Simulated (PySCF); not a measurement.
# C3BN3: core binding energies at several levels of theory, part 2 of 2

PySCF 2.14.0. Atoms count from 0.

**7. Core-electron binding energies: HF, X2C**

What the job is given:

```
{"job": {"kind": "xps", "xc": "HF"}, "charge": 0, "multiplicity": 1}
N     -0.102650     2.739459     0.079582
C     -0.043865     1.580116     0.073786
B      0.032553     0.053263     0.067116
C      1.389998    -0.642918    -0.025939
N      2.421417    -1.170967    -0.095988
C     -1.250464    -0.773127     0.156205
N     -2.226634    -1.397426     0.225390
```

Method: delta-SCF UKS HF, pcX-2 on the ionised atom, pcseg-1 elsewhere, spin-free X2C.

Output:

```text
ground state, core basis on atom 0 (N), 129 functions
  cycle   1  E = -301.50105533  |g| = 8.07e-01
  cycle   2  E = -301.54700413  |g| = 8.60e-01
  cycle   3  E = -301.70920389  |g| = 9.18e-02
  cycle   4  E = -301.71279425  |g| = 2.81e-02
  cycle   5  E = -301.71319129  |g| = 8.17e-03
  cycle   6  E = -301.71323694  |g| = 4.43e-03
  cycle   7  E = -301.71325102  |g| = 2.38e-03
  cycle   8  E = -301.71325741  |g| = 1.16e-03
  cycle   9  E = -301.71325996  |g| = 3.25e-04
  E(ground) = -301.71325996 Eh
hole in N 1s of atom 0
  cycle   1  E = -286.05436007  |g| = 1.82e+00
  cycle   2  E = -286.29076047  |g| = 1.26e+00
  cycle   3  E = -286.73169327  |g| = 2.34e-01
  cycle   4  E = -286.75214762  |g| = 7.13e-02
  cycle   5  E = -286.75505154  |g| = 3.71e-02
  cycle   6  E = -286.75650492  |g| = 2.78e-02
  cycle   7  E = -286.75937389  |g| = 2.35e-02
  cycle   8  E = -286.76375653  |g| = 1.68e-02
  cycle   9  E = -286.76510560  |g| = 6.14e-03
  cycle  10  E = -286.76510030  |g| = 4.49e-03
  cycle  11  E = -286.76515098  |g| = 1.88e-03
  cycle  12  E = -286.76516105  |g| = 1.69e-03
  cycle  13  E = -286.76517775  |g| = 1.21e-03
  cycle  14  E = -286.76518901  |g| = 1.16e-03
  cycle  15  E = -286.76519882  |g| = 1.05e-03
  cycle  16  E = -286.76520497  |g| = 1.03e-03
  cycle  17  E = -286.76521304  |g| = 1.02e-03
  cycle  18  E = -286.76522711  |g| = 9.98e-04
  cycle  19  E = -286.76525115  |g| = 9.65e-04
  cycle  20  E = -286.76528785  |g| = 8.87e-04
  cycle  21  E = -286.76534387  |g| = 7.02e-04
  cycle  22  E = -286.76536912  |g| = 5.10e-04
  cycle  23  E = -286.76537707  |g| = 3.60e-04
  E(ion) = -286.76537707 Eh   <S^2> = 1.1614   hole on atom = 1.000   binding energy = 406.753 eV
ground state, core basis on atom 1 (C), 129 functions
  cycle   1  E = -301.70484418  |g| = 3.28e-02
  cycle   2  E = -301.70491549  |g| = 2.02e-02
  cycle   3  E = -301.70499390  |g| = 6.82e-03
  cycle   4  E = -301.70500358  |g| = 1.24e-03
  cycle   5  E = -301.70500390  |g| = 2.73e-04
  E(ground) = -301.70500390 Eh
hole in C 1s of atom 1
  cycle   1  E = -290.38406011  |g| = 1.49e+00
  cycle   2  E = -290.59156384  |g| = 9.60e-01
  cycle   3  E = -290.87122309  |g| = 3.18e-01
  cycle   4  E = -290.91013386  |g| = 6.74e-02
  cycle   5  E = -290.91303179  |g| = 3.51e-02
  cycle   6  E = -290.91439895  |g| = 2.88e-02
  cycle   7  E = -290.91688939  |g| = 2.81e-02
  cycle   8  E = -290.91974489  |g| = 2.77e-02
  cycle   9  E = -290.91766190  |g| = 7.99e-02
  cycle  10  E = -290.93016579  |g| = 1.42e-02
  cycle  11  E = -290.93159244  |g| = 2.22e-03
  cycle  12  E = -290.93160521  |g| = 1.97e-03
  cycle  13  E = -290.93161861  |g| = 1.34e-03
  cycle  14  E = -290.93163043  |g| = 1.20e-03
  cycle  15  E = -290.93163524  |g| = 1.48e-03
  cycle  16  E = -290.93164070  |g| = 1.27e-03
  cycle  17  E = -290.93164922  |g| = 1.10e-03
  cycle  18  E = -290.93166040  |g| = 8.85e-04
  cycle  19  E = -290.93167106  |g| = 8.51e-04
  cycle  20  E = -290.93168320  |g| = 8.26e-04
  cycle  21  E = -290.93169827  |g| = 7.92e-04
  cycle  22  E = -290.93173765  |g| = 6.39e-04
  cycle  23  E = -290.93177826  |g| = 2.81e-04
  cycle  24  E = -290.93177774  |g| = 1.98e-04
  E(ion) = -290.93177774 Eh   <S^2> = 1.3908   hole on atom = 1.000   binding energy = 293.154 eV
ground state, core basis on atom 2 (B), 129 functions
  cycle   1  E = -301.69262462  |g| = 2.48e-02
  cycle   2  E = -301.69270962  |g| = 5.99e-03
  cycle   3  E = -301.69271551  |g| = 4.51e-03
  cycle   4  E = -301.69271993  |g| = 9.53e-04
  cycle   5  E = -301.69272019  |g| = 3.03e-04
  E(ground) = -301.69272019 Eh
hole in B 1s of atom 2
  cycle   1  E = -293.90946324  |g| = 1.16e+00
  cycle   2  E = -294.01553289  |g| = 7.89e-01
  cycle   3  E = -294.26110001  |g| = 3.26e-01
  cycle   4  E = -294.30741903  |g| = 6.87e-02
  cycle   5  E = -294.30986609  |g| = 1.76e-02
  cycle   6  E = -294.31044334  |g| = 1.04e-02
  cycle   7  E = -294.31085519  |g| = 6.61e-03
  cycle   8  E = -294.31112663  |g| = 5.12e-03
  cycle   9  E = -294.31138572  |g| = 3.81e-03
  cycle  10  E = -294.31160716  |g| = 2.59e-03
  cycle  11  E = -294.31165113  |g| = 2.22e-03
  cycle  12  E = -294.31169212  |g| = 1.70e-03
  cycle  13  E = -294.31171908  |g| = 1.48e-03
  cycle  14  E = -294.31173381  |g| = 1.39e-03
  cycle  15  E = -294.31174837  |g| = 1.33e-03
  cycle  16  E = -294.31176875  |g| = 1.16e-03
  cycle  17  E = -294.31181895  |g| = 7.68e-04
  cycle  18  E = -294.31184277  |g| = 4.16e-04
  cycle  19  E = -294.31184839  |g| = 2.35e-04
  E(ion) = -294.31184839 Eh   <S^2> = 0.9240   hole on atom = 1.000   binding energy = 200.844 eV
```

Wall time 14 s (1 thread of Arm Neoverse V1, shared host); peak memory 0.46 GiB.

The holes in one table. −ε is the ground-state orbital energy:

```csv
hole,stands for,environment,ΔSCF (eV),−ε (eV),⟨S²⟩
N1s on N0,"N0, N4, N6",nitrile nitrogen,406.75 (doubtful),426.1,1.161
C1s on C1,"C1, C3, C5",nitrile carbon,293.15 (doubtful),308.1,1.391
B1s on B2,B2,boron bonded to 3 C,200.84 (doubtful),211.8,0.924
```

Each hole run stands for the others of its class of like atoms.

Doubtful: the ion did not converge, its hole moved, or its ⟨S²⟩ is well above 0.75.

**8. X-ray photoelectron lines: SCAN, X2C**

The job, as its differences from that of step 7:

```diff
@@ -1,2 +1,2 @@
-{"job": {"kind": "xps", "xc": "HF"}, "charge": 0, "multiplicity": 1}
+{"job": {"kind": "xps", "basis": "pcX-1"}, "charge": 0, "multiplicity": 1}
 N     -0.102650     2.739459     0.079582
```

Level: delta-SCF UKS SCAN, pcX-1 on the ionised atom, pcseg-1 elsewhere, spin-free X2C.

Output:

```text
ground state, core basis on atom 0 (N), 108 functions
  cycle   1  E = -303.24108941  |g| = 4.81e-01
  cycle   2  E = -302.63702643  |g| = 1.64e+00
  cycle   3  E = -303.30125837  |g| = 1.13e-01
  cycle   4  E = -303.30408504  |g| = 4.36e-02
  cycle   5  E = -303.30438447  |g| = 2.58e-02
  cycle   6  E = -303.30452435  |g| = 8.22e-03
  cycle   7  E = -303.30454119  |g| = 1.49e-03
  cycle   8  E = -303.30454130  |g| = 1.33e-04
  E(ground) = -303.31429839 Eh
hole in N 1s of atom 0
  cycle   1  E = -287.64903786  |g| = 1.83e+00
  cycle   2  E = -283.04942994  |g| = 2.90e+00
  cycle   3  E = -286.77911735  |g| = 1.62e+00
  cycle   4  E = -288.03600806  |g| = 8.30e-01
  cycle   5  E = -288.20314601  |g| = 5.21e-01
  cycle   6  E = -288.34033927  |g| = 1.41e-01
  cycle   7  E = -288.34557722  |g| = 8.62e-02
  cycle   8  E = -288.34757529  |g| = 5.97e-02
  cycle   9  E = -288.34948093  |g| = 8.62e-03
  cycle  10  E = -288.34960265  |g| = 4.86e-03
  cycle  11  E = -288.34964685  |g| = 2.75e-03
  cycle  12  E = -288.34965436  |g| = 2.10e-03
  cycle  13  E = -288.34965822  |g| = 4.86e-04
  E(ion) = -288.36036931 Eh   <S^2> = 0.8341   hole on atom = 1.000   binding energy = 406.917 eV
ground state, core basis on atom 1 (C), 108 functions
  cycle   1  E = -303.30082937  |g| = 7.21e-02
  cycle   2  E = -303.29027782  |g| = 2.23e-01
  cycle   3  E = -303.30181451  |g| = 2.13e-02
  cycle   4  E = -303.30188007  |g| = 1.50e-02
  cycle   5  E = -303.30192695  |g| = 4.99e-03
  cycle   6  E = -303.30193564  |g| = 3.91e-04
  E(ground) = -303.31543527 Eh
hole in C 1s of atom 1
  cycle   1  E = -291.97582985  |g| = 1.50e+00
  cycle   2  E = -285.24215013  |g| = 3.03e+00
  cycle   3  E = -288.03451186  |g| = 2.13e+00
  cycle   4  E = -292.15728282  |g| = 9.02e-01
  cycle   5  E = -292.32351785  |g| = 6.54e-01
  cycle   6  E = -292.41592634  |g| = 3.88e-01
  cycle   7  E = -292.51539625  |g| = 7.37e-02
  cycle   8  E = -292.51783173  |g| = 3.06e-02
  cycle   9  E = -292.51831981  |g| = 1.68e-02
  cycle  10  E = -292.51844017  |g| = 1.19e-02
  cycle  11  E = -292.51856129  |g| = 4.25e-03
  cycle  12  E = -292.51864140  |g| = 2.51e-03
  cycle  13  E = -292.51865763  |g| = 1.81e-03
  cycle  14  E = -292.51866190  |g| = 5.18e-04
  cycle  15  E = -292.51866221  |g| = 2.23e-04
  E(ion) = -292.53052070 Eh   <S^2> = 0.8283   hole on atom = 1.000   binding energy = 293.472 eV
ground state, core basis on atom 2 (B), 108 functions
  cycle   1  E = -303.29870123  |g| = 5.04e-02
  cycle   2  E = -303.29456528  |g| = 1.41e-01
  cycle   3  E = -303.29903281  |g| = 2.61e-02
  cycle   4  E = -303.29919109  |g| = 1.00e-02
  cycle   5  E = -303.29919708  |g| = 7.86e-03
  cycle   6  E = -303.29921557  |g| = 2.59e-04
  E(ground) = -303.31173745 Eh
hole in B 1s of atom 2
  cycle   1  E = -295.54195144  |g| = 1.17e+00
  cycle   2  E = -292.59660034  |g| = 2.58e+00
  cycle   3  E = -295.39201411  |g| = 1.08e+00
  cycle   4  E = -295.85162145  |g| = 4.54e-01
  cycle   5  E = -295.86493956  |g| = 4.00e-01
  cycle   6  E = -295.94091212  |g| = 1.47e-01
  cycle   7  E = -295.95484665  |g| = 3.97e-02
  cycle   8  E = -295.95579423  |g| = 2.22e-02
  cycle   9  E = -295.95597323  |g| = 1.91e-02
  cycle  10  E = -295.95612841  |g| = 1.33e-02
  cycle  11  E = -295.95628909  |g| = 3.75e-03
  cycle  12  E = -295.95631250  |g| = 3.60e-03
  cycle  13  E = -295.95632617  |g| = 1.24e-03
  cycle  14  E = -295.95632760  |g| = 4.22e-04
  E(ion) = -295.97040118 Eh   <S^2> = 0.8604   hole on atom = 1.000   binding energy = 199.768 eV
```

It took 10 s on 1 thread of Arm Neoverse V1, shared host; peak memory 0.46 GiB.

Binding energies by hole, beside the orbital energy of the ground state; the difference holds orbital relaxation and, for a density functional, its self-interaction error:

```csv
hole,stands for,environment,ΔSCF (eV),−ε (eV),⟨S²⟩
N1s on N0,"N0, N4, N6",nitrile nitrogen,406.92,387.8,0.834
C1s on C1,"C1, C3, C5",nitrile carbon,293.47,275.8,0.828
B1s on B2,B2,boron bonded to 3 C,199.77 (doubtful),184.1,0.860
```

Each hole run stands for the others of its class of like atoms.

Doubtful: the ion did not converge, its hole moved, or its ⟨S²⟩ is well above 0.75.

**9. X-ray photoelectron lines: SCAN, X2C**

The job, as its differences from that of step 8:

```diff
@@ -1,2 +1,2 @@
-{"job": {"kind": "xps", "basis": "pcX-1"}, "charge": 0, "multiplicity": 1}
+{"job": {"kind": "xps", "basis": "def2-TZVP"}, "charge": 0, "multiplicity": 1}
 N     -0.102650     2.739459     0.079582
```

Method: delta-SCF UKS SCAN, def2-TZVP on the ionised atom, pcseg-1 elsewhere, spin-free X2C.

Output:

```text
ground state, core basis on atom 0 (N), 115 functions
  cycle   1  E = -303.26818851  |g| = 4.94e-01
  cycle   2  E = -302.63775523  |g| = 1.67e+00
  cycle   3  E = -303.33073999  |g| = 1.19e-01
  cycle   4  E = -303.33385348  |g| = 4.53e-02
  cycle   5  E = -303.33416350  |g| = 2.74e-02
  cycle   6  E = -303.33432179  |g| = 8.63e-03
  cycle   7  E = -303.33434113  |g| = 1.22e-03
  cycle   8  E = -303.33434056  |g| = 2.74e-04
  E(ground) = -303.34479561 Eh
hole in N 1s of atom 0
  cycle   1  E = -287.67524087  |g| = 1.78e+00
  cycle   2  E = -283.06044883  |g| = 2.74e+00
  cycle   3  E = -286.27865563  |g| = 1.81e+00
  cycle   4  E = -288.24501655  |g| = 4.82e-01
  cycle   5  E = -288.16079523  |g| = 6.25e-01
  cycle   6  E = -288.35776683  |g| = 7.63e-02
  cycle   7  E = -288.35952598  |g| = 5.08e-02
  cycle   8  E = -288.36035096  |g| = 3.95e-02
  cycle   9  E = -288.36124626  |g| = 9.31e-03
  cycle  10  E = -288.36138705  |g| = 6.26e-03
  cycle  11  E = -288.36142426  |g| = 6.33e-03
  cycle  12  E = -288.36145301  |g| = 1.05e-03
  cycle  13  E = -288.36145334  |g| = 6.12e-04
  cycle  14  E = -288.36145362  |g| = 4.19e-04
  E(ion) = -288.37245825 Eh   <S^2> = 0.8336   hole on atom = 1.000   binding energy = 407.418 eV
ground state, core basis on atom 1 (C), 115 functions
  cycle   1  E = -303.32425724  |g| = 2.39e-02
  cycle   2  E = -303.32328744  |g| = 6.87e-02
  cycle   3  E = -303.32436986  |g| = 8.35e-03
  cycle   4  E = -303.32438412  |g| = 4.95e-03
  cycle   5  E = -303.32438682  |g| = 3.05e-03
  cycle   6  E = -303.32438913  |g| = 2.20e-04
  E(ground) = -303.33842112 Eh
hole in C 1s of atom 1
  cycle   1  E = -291.99803706  |g| = 1.46e+00
  cycle   2  E = -285.33623143  |g| = 2.90e+00
  cycle   3  E = -288.03412316  |g| = 2.14e+00
  cycle   4  E = -292.14562413  |g| = 9.14e-01
  cycle   5  E = -292.34457919  |g| = 6.33e-01
  cycle   6  E = -292.45544196  |g| = 3.28e-01
  cycle   7  E = -292.52638491  |g| = 4.57e-02
  cycle   8  E = -292.52736011  |g| = 2.29e-02
  cycle   9  E = -292.52761776  |g| = 1.53e-02
  cycle  10  E = -292.52771377  |g| = 1.14e-02
  cycle  11  E = -292.52781576  |g| = 4.24e-03
  cycle  12  E = -292.52789125  |g| = 1.90e-03
  cycle  13  E = -292.52790159  |g| = 1.58e-03
  cycle  14  E = -292.52790464  |g| = 3.75e-04
  E(ion) = -292.53972920 Eh   <S^2> = 0.8197   hole on atom = 1.000   binding energy = 293.847 eV
ground state, core basis on atom 2 (B), 115 functions
  cycle   1  E = -303.31582856  |g| = 5.19e-02
  cycle   2  E = -303.30933811  |g| = 1.71e-01
  cycle   3  E = -303.31637307  |g| = 1.76e-02
  cycle   4  E = -303.31642604  |g| = 7.94e-03
  cycle   5  E = -303.31643589  |g| = 4.68e-03
  cycle   6  E = -303.31644249  |g| = 2.46e-04
  E(ground) = -303.32927841 Eh
hole in B 1s of atom 2
  cycle   1  E = -295.55819261  |g| = 1.15e+00
  cycle   2  E = -293.13169603  |g| = 2.37e+00
  cycle   3  E = -295.38946832  |g| = 1.10e+00
  cycle   4  E = -295.89534592  |g| = 3.75e-01
  cycle   5  E = -295.92864054  |g| = 2.42e-01
  cycle   6  E = -295.94417812  |g| = 1.65e-01
  cycle   7  E = -295.96129351  |g| = 2.06e-02
  cycle   8  E = -295.96130099  |g| = 2.64e-02
  cycle   9  E = -295.96172923  |g| = 1.94e-02
  cycle  10  E = -295.96198970  |g| = 1.01e-02
  cycle  11  E = -295.96214767  |g| = 3.78e-03
  cycle  12  E = -295.96217391  |g| = 1.18e-03
  cycle  13  E = -295.96217910  |g| = 5.40e-04
  cycle  14  E = -295.96217881  |g| = 3.21e-04
  E(ion) = -295.97705331 Eh   <S^2> = 0.8490   hole on atom = 1.000   binding energy = 200.064 eV
```

It took 12 s on 1 thread of Arm Neoverse V1, shared host; peak memory 0.46 GiB.

The holes in one table. −ε is the ground-state orbital energy:

```
     hole  stands for          environment  ΔSCF (eV)  −ε (eV)   ⟨S²⟩
N1s on N0  N0, N4, N6     nitrile nitrogen     407.42    387.9  0.834
C1s on C1  C1, C3, C5       nitrile carbon     293.85    275.8  0.820
B1s on B2          B2  boron bonded to 3 C     200.06    184.2  0.849
```

Each hole run stands for the others of its class of like atoms.

**10. Core-electron binding energies: SCAN, non-relativistic**

The job, as its differences from that of step 9:

```diff
@@ -1,2 +1,2 @@
-{"job": {"kind": "xps", "basis": "def2-TZVP"}, "charge": 0, "multiplicity": 1}
+{"job": {"kind": "xps", "x2c": false}, "charge": 0, "multiplicity": 1}
 N     -0.102650     2.739459     0.079582
```

With the program's defaults for keys left out, this is: delta-SCF UKS SCAN, pcX-2 on the ionised atom, pcseg-1 elsewhere, non-relativistic.

Output:

```text
ground state, core basis on atom 0 (N), 129 functions
  cycle   1  E = -303.13423352  |g| = 4.93e-01
  cycle   2  E = -302.51525454  |g| = 1.66e+00
  cycle   3  E = -303.19576460  |g| = 1.19e-01
  cycle   4  E = -303.19879901  |g| = 4.70e-02
  cycle   5  E = -303.19911115  |g| = 3.03e-02
  cycle   6  E = -303.19930716  |g| = 8.43e-03
  cycle   7  E = -303.19932481  |g| = 1.58e-03
  cycle   8  E = -303.19932509  |g| = 2.67e-04
  E(ground) = -303.20938961 Eh
hole in N 1s of atom 0
  cycle   1  E = -287.54663299  |g| = 1.84e+00
  cycle   2  E = -282.87628776  |g| = 2.94e+00
  cycle   3  E = -286.72413948  |g| = 1.61e+00
  cycle   4  E = -287.91717561  |g| = 8.62e-01
  cycle   5  E = -288.11724525  |g| = 5.04e-01
  cycle   6  E = -288.24463881  |g| = 1.49e-01
  cycle   7  E = -288.25083088  |g| = 8.58e-02
  cycle   8  E = -288.25254801  |g| = 6.33e-02
  cycle   9  E = -288.25469368  |g| = 8.85e-03
  cycle  10  E = -288.25481235  |g| = 4.98e-03
  cycle  11  E = -288.25485737  |g| = 3.18e-03
  cycle  12  E = -288.25486802  |g| = 2.01e-03
  cycle  13  E = -288.25487129  |g| = 7.85e-04
  cycle  14  E = -288.25487253  |g| = 4.28e-04
  E(ion) = -288.26554291 Eh   <S^2> = 0.8365   hole on atom = 1.000   binding energy = 406.643 eV
ground state, core basis on atom 1 (C), 129 functions
  cycle   1  E = -303.18952212  |g| = 4.15e-02
  cycle   2  E = -303.18908275  |g| = 4.78e-02
  cycle   3  E = -303.18916602  |g| = 4.28e-02
  cycle   4  E = -303.18958463  |g| = 9.01e-03
  cycle   5  E = -303.18959982  |g| = 5.13e-03
  cycle   6  E = -303.18960678  |g| = 3.03e-04
  E(ground) = -303.20321597 Eh
hole in C 1s of atom 1
  cycle   1  E = -291.86504462  |g| = 1.50e+00
  cycle   2  E = -285.11800922  |g| = 3.05e+00
  cycle   3  E = -287.96805753  |g| = 2.13e+00
  cycle   4  E = -292.03761195  |g| = 9.20e-01
  cycle   5  E = -292.22486035  |g| = 6.41e-01
  cycle   6  E = -292.30859472  |g| = 3.90e-01
  cycle   7  E = -292.40829804  |g| = 7.49e-02
  cycle   8  E = -292.41078140  |g| = 3.16e-02
  cycle   9  E = -292.41127436  |g| = 1.79e-02
  cycle  10  E = -292.41141602  |g| = 1.19e-02
  cycle  11  E = -292.41154007  |g| = 4.52e-03
  cycle  12  E = -292.41162519  |g| = 2.68e-03
  cycle  13  E = -292.41164433  |g| = 1.98e-03
  cycle  14  E = -292.41164951  |g| = 5.02e-04
  cycle  15  E = -292.41164958  |g| = 2.84e-04
  E(ion) = -292.42340649 Eh   <S^2> = 0.8320   hole on atom = 1.000   binding energy = 293.334 eV
ground state, core basis on atom 2 (B), 129 functions
  cycle   1  E = -303.17937844  |g| = 5.39e-02
  cycle   2  E = -303.17439878  |g| = 1.50e-01
  cycle   3  E = -303.17972823  |g| = 2.54e-02
  cycle   4  E = -303.17984457  |g| = 1.06e-02
  cycle   5  E = -303.17985685  |g| = 7.98e-03
  cycle   6  E = -303.17987410  |g| = 3.03e-04
  E(ground) = -303.19303649 Eh
hole in B 1s of atom 2
  cycle   1  E = -295.42221608  |g| = 1.17e+00
  cycle   2  E = -292.32844764  |g| = 2.65e+00
  cycle   3  E = -295.28899445  |g| = 1.07e+00
  cycle   4  E = -295.72009620  |g| = 4.82e-01
  cycle   5  E = -295.74079625  |g| = 4.13e-01
  cycle   6  E = -295.82559186  |g| = 1.38e-01
  cycle   7  E = -295.83733980  |g| = 4.60e-02
  cycle   8  E = -295.83838083  |g| = 2.95e-02
  cycle   9  E = -295.83864635  |g| = 2.18e-02
  cycle  10  E = -295.83894688  |g| = 1.08e-02
  cycle  11  E = -295.83906875  |g| = 3.60e-03
  cycle  12  E = -295.83909206  |g| = 3.20e-03
  cycle  13  E = -295.83910199  |g| = 1.52e-03
  cycle  14  E = -295.83910443  |g| = 4.01e-04
  E(ion) = -295.85332948 Eh   <S^2> = 0.8603   hole on atom = 1.000   binding energy = 199.724 eV
```

Run time: 12 s. Hardware: 1 thread of Arm Neoverse V1, shared host; peak memory 0.46 GiB.

Binding energies by hole, beside the orbital energy of the ground state; the difference holds orbital relaxation and, for a density functional, its self-interaction error:

| hole | stands for | environment | ΔSCF (eV) | −ε (eV) | ⟨S²⟩ |
| --- | --- | --- | --- | --- | --- |
| N1s on N0 | N0, N4, N6 | nitrile nitrogen | 406.64 | 387.8 | 0.836 |
| C1s on C1 | C1, C3, C5 | nitrile carbon | 293.33 | 275.8 | 0.832 |
| B1s on B2 | B2 | boron bonded to 3 C | 199.72 (doubtful) | 184.2 | 0.860 |

Each hole run stands for the others of its class of like atoms.

Doubtful: the ion did not converge, its hole moved, or its ⟨S²⟩ is well above 0.75.

**11. Summary of results**

This closing draws on all 2 parts.

```
                                          quantity                 value
                                       point group                   D3h
              rotational constants (main isotopes)  2.61, 2.60, 1.30 GHz
                  N1s binding energies, SCAN/pcX-2          N0 406.85 eV
                  C1s binding energies, SCAN/pcX-2          C1 293.43 eV
                 N1s binding energies, B3LYP/pcX-2          N0 406.95 eV
                 C1s binding energies, B3LYP/pcX-2          C1 293.60 eV
                 B1s binding energies, B3LYP/pcX-2          B2 200.13 eV
                  N1s binding energies, PBE0/pcX-2          N0 406.46 eV
                  C1s binding energies, PBE0/pcX-2          C1 293.05 eV
                  B1s binding energies, PBE0/pcX-2          B2 199.55 eV
                   N1s binding energies, PBE/pcX-2          N0 405.91 eV
                   C1s binding energies, PBE/pcX-2          C1 292.48 eV
                   B1s binding energies, PBE/pcX-2          B2 198.72 eV
                  N1s binding energies, SCAN/pcX-1          N0 406.92 eV
                  C1s binding energies, SCAN/pcX-1          C1 293.47 eV
              N1s binding energies, SCAN/def2-TZVP          N0 407.42 eV
              C1s binding energies, SCAN/def2-TZVP          C1 293.85 eV
              B1s binding energies, SCAN/def2-TZVP          B2 200.06 eV
N1s binding energies, SCAN/pcX-2, non-relativistic          N0 406.64 eV
C1s binding energies, SCAN/pcX-2, non-relativistic          C1 293.33 eV
```

What this shows: Single values in the summary come from the first run of each kind that ended normally (SCAN/pcX-2), which need not be the best level. Over 7 steps the energy fell by 0.272 eV; of the close pairs, C3–N4 changed most, 1.119 to 1.161 Å.
